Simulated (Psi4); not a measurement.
# UMP3/def2-SVPD run of GeH2ClO (SMILES [O][GeH2][Cl]), part 2 of 2

Psi4 1.11. Earlier steps stand in the parts before.

## 3. The singlet anion

run_ase.py reads:

```python
import numpy as np
from ase.calculators.psi4 import Psi4
from ase import Atoms

a = Atoms(['O', 'Ge', 'Cl', 'H', 'H'], positions=[
    [-0.272400, -0.591800, 1.625500],
    [0.123700, -0.081200, -0.034500],
    [-1.347100, 1.290100, -0.778900],
    [0.081000, -1.343800, -0.899000],
    [1.464600, 0.653000, 0.045400],
])
calc = Psi4(atoms=a, method='mp3', basis='def2-SVPD', memory='2200MB', num_threads=1, charge=-1, multiplicity=1, label='clgeh2o')
calc.psi4.set_options({'puream': True, 'e_convergence': 1e-09, 'd_convergence': 1e-08, 'scf_type': 'pk', 'num_frozen_docc': 15, 'mp_type': 'conv'})
a.calc = calc

print(f'energy: {a.get_potential_energy():.6f} eV')
```

Started as:

```sh
$ python run_ase.py
```

clgeh2o.dat:

```text
=> Loading Basis Set <=

    Name: DEF2-SVPD
    Role: ORBITAL
    Keyword: BASIS

         ---------------------------------------------------------
                                   SCF
                              RHF Reference
                        1 Threads,   2098 MiB Core
         ---------------------------------------------------------

  ==> Geometry <==

    Molecular point group: c1
    Full point group: C1

    Geometry (in Angstrom), charge = -1, multiplicity = 1:

       Center              X                  Y                   Z               Mass
    ------------   -----------------  -----------------  -----------------  -----------------
         O            0.048810567142    -0.819922816743     1.662127611679    15.994914619570
         GE           0.444910567142    -0.309322816743     0.002127611679    73.921177761000
         CL          -1.025889432858     1.061977183257    -0.742272388321    34.968852682000
         H            0.402210567142    -1.571922816743    -0.862372388321     1.007825032230
         H            1.785810567142     0.424877183257     0.082027611679     1.007825032230

  Running in c1 symmetry.

  Rotational constants: A =      0.47524  B =      0.11472  C =      0.09601 [cm^-1]
  Rotational constants: A =  14247.46904  B =   3439.12160  C =   2878.42385 [MHz]
  Nuclear repulsion =  264.047620248749411

  Charge       = -1
  Multiplicity = 1
  Electrons    = 60
  Nalpha       = 30
  Nbeta        = 30

  ==> Algorithm <==

  SCF Algorithm Type is PK.
  DIIS enabled.
  MOM disabled.
  Fractional occupation disabled.
  Guess Type is SAD.
  Energy threshold   = 1.00e-09
  Density threshold  = 1.00e-08
  Integral threshold = 1.00e-12

  ==> Primary Basis <==

  Basis Set: DEF2-SVPD
    Blend: DEF2-SVPD
    Number of shells: 42
    Number of basis functions: 104
    Number of Cartesian functions: 112
    Spherical Harmonics?: true
    Max angular momentum: 2

  ==> Integral Setup <==

  Using in-core PK algorithm.
   Calculation information:
      Number of atoms:                   5
      Number of AO shells:              42
      Number of primitives:             80
      Number of atomic orbitals:       112
      Number of basis functions:       104

      Integral cutoff                 1.00e-12
      Number of threads:                 1

  Performing in-core PK
  Using 29817060 doubles for integral storage.
  We computed 384081 shell quartets total.
  Whereas there are 408156 unique shell quartets.

  ==> DiskJK: Disk-Based J/K Matrices <==

    J tasked:                  Yes
    K tasked:                  Yes
    wK tasked:                  No
    Memory [MiB]:             1573
    Schwarz Cutoff:          1E-12

  Minimum eigenvalue in the overlap matrix is 8.7076460937E-04.
  Reciprocal condition number of the overlap matrix is 1.2950360922E-04.
    Using symmetric orthogonalization.

  ==> Pre-Iterations <==

  SCF Guess: Superposition of Atomic Densities via on-the-fly atomic UHF (no occupation information).

   -------------------------
    Irrep   Nso     Nmo
   -------------------------
     A        104     104
   -------------------------
    Total     104     104
   -------------------------

  ==> Iterations <==

                        Total Energy        Delta E     RMS |[F,P]|

   @RHF iter SAD: -2605.93454376237150   -2.60593e+03   0.00000e+00
   @RHF iter   1: -2609.32977826515980   -3.39523e+00   2.07440e-02 ADIIS/DIIS
   @RHF iter   2: -2609.91325690548456   -5.83479e-01   1.67612e-02 ADIIS/DIIS
   @RHF iter   3: -2610.47272951587320   -5.59473e-01   1.23745e-03 ADIIS/DIIS
   @RHF iter   4: -2610.47775834428921   -5.02883e-03   8.07877e-04 ADIIS/DIIS
   @RHF iter   5: -2610.48075316257882   -2.99482e-03   8.85244e-05 DIIS
   @RHF iter   6: -2610.48084948545284   -9.63229e-05   1.73915e-05 DIIS
   @RHF iter   7: -2610.48085588611730   -6.40066e-06   5.36662e-06 DIIS
   @RHF iter   8: -2610.48085654006627   -6.53949e-07   2.10066e-06 DIIS
   @RHF iter   9: -2610.48085664668133   -1.06615e-07   6.80573e-07 DIIS
   @RHF iter  10: -2610.48085665853978   -1.18584e-08   1.81999e-07 DIIS
   @RHF iter  11: -2610.48085665934241   -8.02629e-10   5.37727e-08 DIIS
   @RHF iter  12: -2610.48085665941198   -6.95763e-11   1.59839e-08 DIIS
   @RHF iter  13: -2610.48085665941744   -5.45697e-12   5.43250e-09 DIIS
  Energy and wave function converged.

  ==> Post-Iterations <==

    Orbital Energies [Eh]
    ---------------------

    Doubly Occupied:

       1A   -405.036280     2A   -104.623352     3A    -51.959294
       4A    -46.061888     5A    -46.060611     6A    -46.060032
       7A    -20.256746     8A    -10.385367     9A     -7.859947
      10A     -7.857703    11A     -7.857684    12A     -7.018511
      13A     -4.999888    14A     -4.996006    15A     -4.993936
      16A     -1.476375    17A     -1.472296    18A     -1.472123
      19A     -1.466743    20A     -1.466672    21A     -0.929848
      22A     -0.903266    23A     -0.513790    24A     -0.350136
      25A     -0.347231    26A     -0.308265    27A     -0.280629
      28A     -0.218437    29A     -0.171758    30A     -0.169525

    Virtual:

      31A      0.215189    32A      0.236891    33A      0.260877
      34A      0.267047    35A      0.276716    36A      0.295470
      37A      0.326626    38A      0.334688    39A      0.374293
      40A      0.380239    41A      0.389282    42A      0.400921
      43A      0.441825    44A      0.448991    45A      0.450840
      46A      0.464456    47A      0.473641    48A      0.486913
      49A      0.520142    50A      0.533009    51A      0.550903
      52A      0.574700    53A      0.582794    54A      0.613825
      55A      0.619095    56A      0.627528    57A      0.641836
      58A      0.669433    59A      0.683565    60A      0.757393
      61A      0.852486    62A      0.870469    63A      0.911673
      64A      0.922316    65A      0.922671    66A      0.982238
      67A      0.984847    68A      1.035787    69A      1.071034
      70A      1.124010    71A      1.133673    72A      1.149044
      73A      1.201108    74A      1.230842    75A      1.377017
      76A      1.398903    77A      1.417700    78A      1.430480
      79A      1.473623    80A      1.479605    81A      1.565372
      82A      1.586318    83A      1.604576    84A      1.807527
      85A      1.810297    86A      1.919719    87A      1.945325
      88A      2.109864    89A      2.150224    90A      2.248256
      91A      2.271590    92A      2.326503    93A      2.449395
      94A      2.550939    95A      3.060372    96A      3.163123
      97A      3.180105    98A      3.240262    99A      3.291757
     100A      3.528552   101A      3.530468   102A      3.546729
     103A      3.552740   104A      3.814625

    Final Occupation by Irrep:
              A
    DOCC [    30 ]
    NA   [    30 ]
    NB   [    30 ]

  @RHF Final Energy: -2610.48085665941744

   => Energetics <=

    Nuclear Repulsion Energy =            264.0476202487494106
    One-Electron Energy =               -4173.9082734116418578
    Two-Electron Energy =                1299.3797965034752906
    Total Energy =                      -2610.4808566594174408

Computation Completed

Properties will be evaluated at   0.000000,   0.000000,   0.000000 [a0]

Properties computed using the SCF density matrix

 Multipole Moments:

 ------------------------------------------------------------------------------------
     Multipole            Electronic (a.u.)      Nuclear  (a.u.)        Total (a.u.)
 ------------------------------------------------------------------------------------

 L = 1.  Multiply by 2.5417464519 to convert [e a0] to [Debye]
 Dipole X            :          1.6834184           -1.1800896            0.5033288
 Dipole Y            :         -0.1901460            0.8482108            0.6580648
 Dipole Z            :         -2.0650957           -0.0640067           -2.1291024
 Magnitude           :                                                    2.2846151

 ------------------------------------------------------------------------------------

	total time  =          4 seconds =       0.07 minutes
 MINTS: Wrapper to libmints.

   Calculation information:
      Number of threads:                 1
      Number of atoms:                   5
      Number of AO shells:              42
      Number of SO shells:              42
      Number of primitives:             80
      Number of atomic orbitals:       112
      Number of basis functions:       104

      Number of irreps:                  1
      Integral cutoff                 1.00e-12
      Number of functions per irrep: [ 104 ]

 OEINTS: Overlap, kinetic, potential, dipole, and quadrupole integrals
         stored in file 35.

      Computing two-electron integrals...done
      Computed 13960596 non-zero two-electron integrals.
        Stored in file 33.

  Module OCC Options:
  ----------------------------------------------------------------------------
  ACTIVE                        => (empty)
  BASIS_RELATIVISTIC            => (empty)
  BENCH                         => (empty)
  CACHELEVEL                    => (empty)
  CCL_ENERGY                    => (empty)
  CC_MAXITER                    => (empty)
  CC_TYPE                       => (empty)
  CEPA_OS_SCALE                 => (empty)
  CEPA_SOS_SCALE                => (empty)
  CEPA_SS_SCALE                 => (empty)
  CEPA_TYPE                     => (empty)
  CI_TYPE                       => (empty)
  CUBEPROP_BASIS_FUNCTIONS      => (empty)
  CUBEPROP_FILEPATH             => (empty)
  CUBEPROP_ISOCONTOUR_THRESHOLD => (empty)
  CUBEPROP_ORBITALS             => (empty)
  CUBEPROP_TASKS                => (empty)
  CUBIC_BASIS_TOLERANCE         => (empty)
  CUBIC_BLOCK_MAX_POINTS        => (empty)
  CUBIC_GRID_OVERAGE            => (empty)
  CUBIC_GRID_SPACING            => (empty)
  CUTOFF                        => (empty)
  DDX                           => (empty)
  DEBUG                         => (empty)
  DERTYPE                       => (empty)
  DF_BASIS_CC                   => (empty)
  DIE_IF_NOT_CONVERGED          => (empty)
  DIIS_MAX_VECS                 => (empty)
  DIIS_MIN_VECS                 => (empty)
  DKH_ORDER                     => (empty)
  DOCC                          => (empty)
  DO_DIIS                       => (empty)
  DO_LEVEL_SHIFT                => (empty)
  DO_SCS                        => (empty)
  DO_SOS                        => (empty)
  E3_SCALE                      => (empty)
  EA_POLES                      => (empty)
  EKT_EA                        => (empty)
  EKT_IP                        => (empty)
  EP_EA_POLES                   => (empty)
  EP_IP_POLES                   => (empty)
  EP_MAXITER                    => (empty)
  EXTERNAL_POTENTIAL_SYMMETRY   => (empty)
  E_CONVERGENCE                 => 1e-09           !
  FREEZE_CORE                   => (empty)
  FREEZE_CORE_POLICY            => (empty)
  FROZEN_DOCC                   => (empty)
  FROZEN_UOCC                   => (empty)
  INTEGRAL_PACKAGE              => (empty)
  IP_POLES                      => (empty)
  LEVEL_SHIFT                   => (empty)
  LITERAL_CFOUR                 => (empty)
  LS_THC_BASIS_TOLERANCE        => (empty)
  LS_THC_DF                     => (empty)
  LS_THC_PRUNING_SCHEME         => (empty)
  LS_THC_RADIAL_POINTS          => (empty)
  LS_THC_SPHERICAL_POINTS       => (empty)
  LS_THC_S_EPSILON              => (empty)
  LS_THC_WEIGHTS_TOLERANCE      => (empty)
  MAT_NUM_COLUMN_PRINT          => (empty)
  MAX_MOGRAD_CONVERGENCE        => (empty)
  MAX_RADIAL_MOMENT             => (empty)
  MBIS_D_CONVERGENCE            => (empty)
  MBIS_MAXITER                  => (empty)
  MBIS_PRUNING_SCHEME           => (empty)
  MBIS_RADIAL_POINTS            => (empty)
  MBIS_SPHERICAL_POINTS         => (empty)
  MOGRAD_DAMPING                => (empty)
  MOLDEN_WITH_VIRTUAL           => (empty)
  MO_MAXITER                    => (empty)
  MO_READ                       => (empty)
  MO_STEP_MAX                   => (empty)
  MO_WRITE                      => (empty)
  MP2_OS_SCALE                  => (empty)
  MP2_SOS_SCALE                 => (empty)
  MP2_SOS_SCALE2                => (empty)
  MP2_SS_SCALE                  => (empty)
  MP2_TYPE                      => (empty)
  MP_TYPE                       => CONV            !
  NAT_ORBS                      => (empty)
  NUM_FROZEN_DOCC               => 15              !
  NUM_FROZEN_UOCC               => (empty)
  NUM_GPUS                      => (empty)
  OCC_ORBS_PRINT                => (empty)
  OEPROP                        => (empty)
  OPT_METHOD                    => (empty)
  ORBITAL_OPTIMIZER_PACKAGE     => (empty)
  ORB_OPT                       => FALSE           !
  ORB_RESP_SOLVER               => (empty)
  ORTH_TYPE                     => (empty)
  OS_SCALE                      => (empty)
  PARENT_SYMMETRY               => (empty)
  PCG_BETA_TYPE                 => (empty)
  PCG_CONVERGENCE               => (empty)
  PCG_MAXITER                   => (empty)
  PCM                           => (empty)
  PE                            => (empty)
  PRINT                         => (empty)
  PRINT_NOONS                   => (empty)
  PROPERTIES                    => (empty)
  PROPERTIES_ORIGIN             => (empty)
  PUREAM                        => TRUE            !
  QC_MODULE                     => (empty)
  RAS1                          => (empty)
  RAS2                          => (empty)
  RAS3                          => (empty)
  RAS4                          => (empty)
  RELATIVISTIC                  => (empty)
  RELAXED                       => (empty)
  REMP_A                        => (empty)
  RESTRICTED_DOCC               => (empty)
  RESTRICTED_UOCC               => (empty)
  RMS_MOGRAD_CONVERGENCE        => (empty)
  R_CONVERGENCE                 => (empty)
  SCF_TYPE                      => PK              !
  SCREENING                     => (empty)
  SCS_TYPE                      => (empty)
  SOCC                          => (empty)
  SOS_TYPE                      => (empty)
  SPIN_SCALE_TYPE               => NONE            !
  SS_SCALE                      => (empty)
  SYMMETRIZE                    => (empty)
  TPDM_ABCD_TYPE                => (empty)
  WFN                           => (empty)
  WFN_TYPE                      => OMP3            !
  WRITER_FILE_LABEL             => (empty)
  ZORA_BASIS_TOLERANCE          => (empty)
  ZORA_NR_DEBUG                 => (empty)
  ZORA_PRUNING_SCHEME           => (empty)
  ZORA_RADIAL_POINTS            => (empty)
  ZORA_SPHERICAL_POINTS         => (empty)

 ==============================================================================
 ==============================================================================
 ==============================================================================

                             MP3

 ==============================================================================
 ==============================================================================
 ==============================================================================

	MO spaces per irreps...

	IRREP   FC    OCC   VIR  FV
	==============================
	   A    15    15    74    0
	==============================

	Computing MP2 energy using SCF MOs (Canonical MP2)...
	==============================================================================
	Nuclear Repulsion Energy (a.u.)    :   264.04762024874941
	SCF Energy (a.u.)                  : -2610.48085665941744
	REF Energy (a.u.)                  : -2610.48085665941744
	Alpha-Alpha Contribution (a.u.)    :    -0.08686982073713
	Alpha-Beta Contribution (a.u.)     :    -0.43486388752124
	Beta-Beta Contribution (a.u.)      :    -0.08686982073713
	Scaled_SS Correlation Energy (a.u.):    -0.05791321382476
	Scaled_OS Correlation Energy (a.u.):    -0.52183666502548
	SCS-MP2 Total Energy (a.u.)        : -2611.06060653826762
	SOS-MP2 Total Energy (a.u.)        : -2611.04617971319522
	SCSN-MP2 Total Energy (a.u.)       : -2610.78663842841252
	SCS-MP2-VDW Total Energy (a.u.)    : -2611.12435225618128
	SOS-PI-MP2 Total Energy (a.u.)     : -2611.08966610194739
	MP2 Correlation Energy (a.u.)      :    -0.60860352899550
	MP2 Total Energy (a.u.)            : -2611.08946018841289
	==============================================================================

	Computing MP3 energy using SCF MOs (Canonical MP3)...
	==============================================================================
	Nuclear Repulsion Energy (a.u.)    :   264.04762024874941
	SCF Energy (a.u.)                  : -2610.48085665941744
	REF Energy (a.u.)                  : -2610.48085665941744
	Alpha-Alpha Contribution (a.u.)    :    -0.07646384399539
	Alpha-Beta Contribution (a.u.)     :    -0.44693710294135
	Beta-Beta Contribution (a.u.)      :    -0.07646384399539
	MP2.5 Correlation Energy (a.u.)    :    -0.60423415996388
	MP2.5 Total Energy (a.u.)          : -2611.08509081938155
	SCS-MP3 Total Energy (a.u.)        : -2611.05842185375195
	3rd Order Energy (a.u.)            :     0.00873873806313
	MP3 Correlation Energy (a.u.)      :    -0.59986479093213
	MP3 Total Energy (a.u.)            : -2611.08072145034976
	==============================================================================

	total time  =          8 seconds =       0.13 minutes
```

On the terminal:

```text
energy: -71051.125452 eV
```

It took 16 s on 1 thread of Intel Xeon Platinum 8259CL at 2.50GHz (Skylake/Cascade Lake), shared host; peak memory 0.87 GiB.

## 4. Outcome

What follows sums up all 2 parts.

At UMP3/def2-SVPD, 15 core orbitals frozen:

```
                                                                   quantity           value
                                              doublet GeH2ClO: total energy  -2610.98587 Eh
doublet GeH2ClO: HOMO energy (Hartree–Fock orbitals) (highest over α and β)       -12.55 eV
 doublet GeH2ClO: LUMO energy (Hartree–Fock orbitals) (lowest over α and β)         1.16 eV
              doublet GeH2ClO: correlation energy (15 core orbitals frozen)      -541.2 mEh
                         doublet GeH2ClO: ⟨S²⟩ of the reference determinant           0.759
                                                singlet anion: total energy  -2611.08072 Eh
                         singlet anion: HOMO energy (Hartree–Fock orbitals)        -4.61 eV
                         singlet anion: LUMO energy (Hartree–Fock orbitals)         5.86 eV
       singlet anion: HOMO–LUMO gap (to an unbound level, set by the basis)        10.47 eV
                singlet anion: correlation energy (15 core orbitals frozen)      -599.9 mEh
                          vertical electron affinity (to the singlet anion)        2.581 eV
```

In words: At fixed nuclei the extra electron is bound by 2.58 eV (249 kJ/mol).
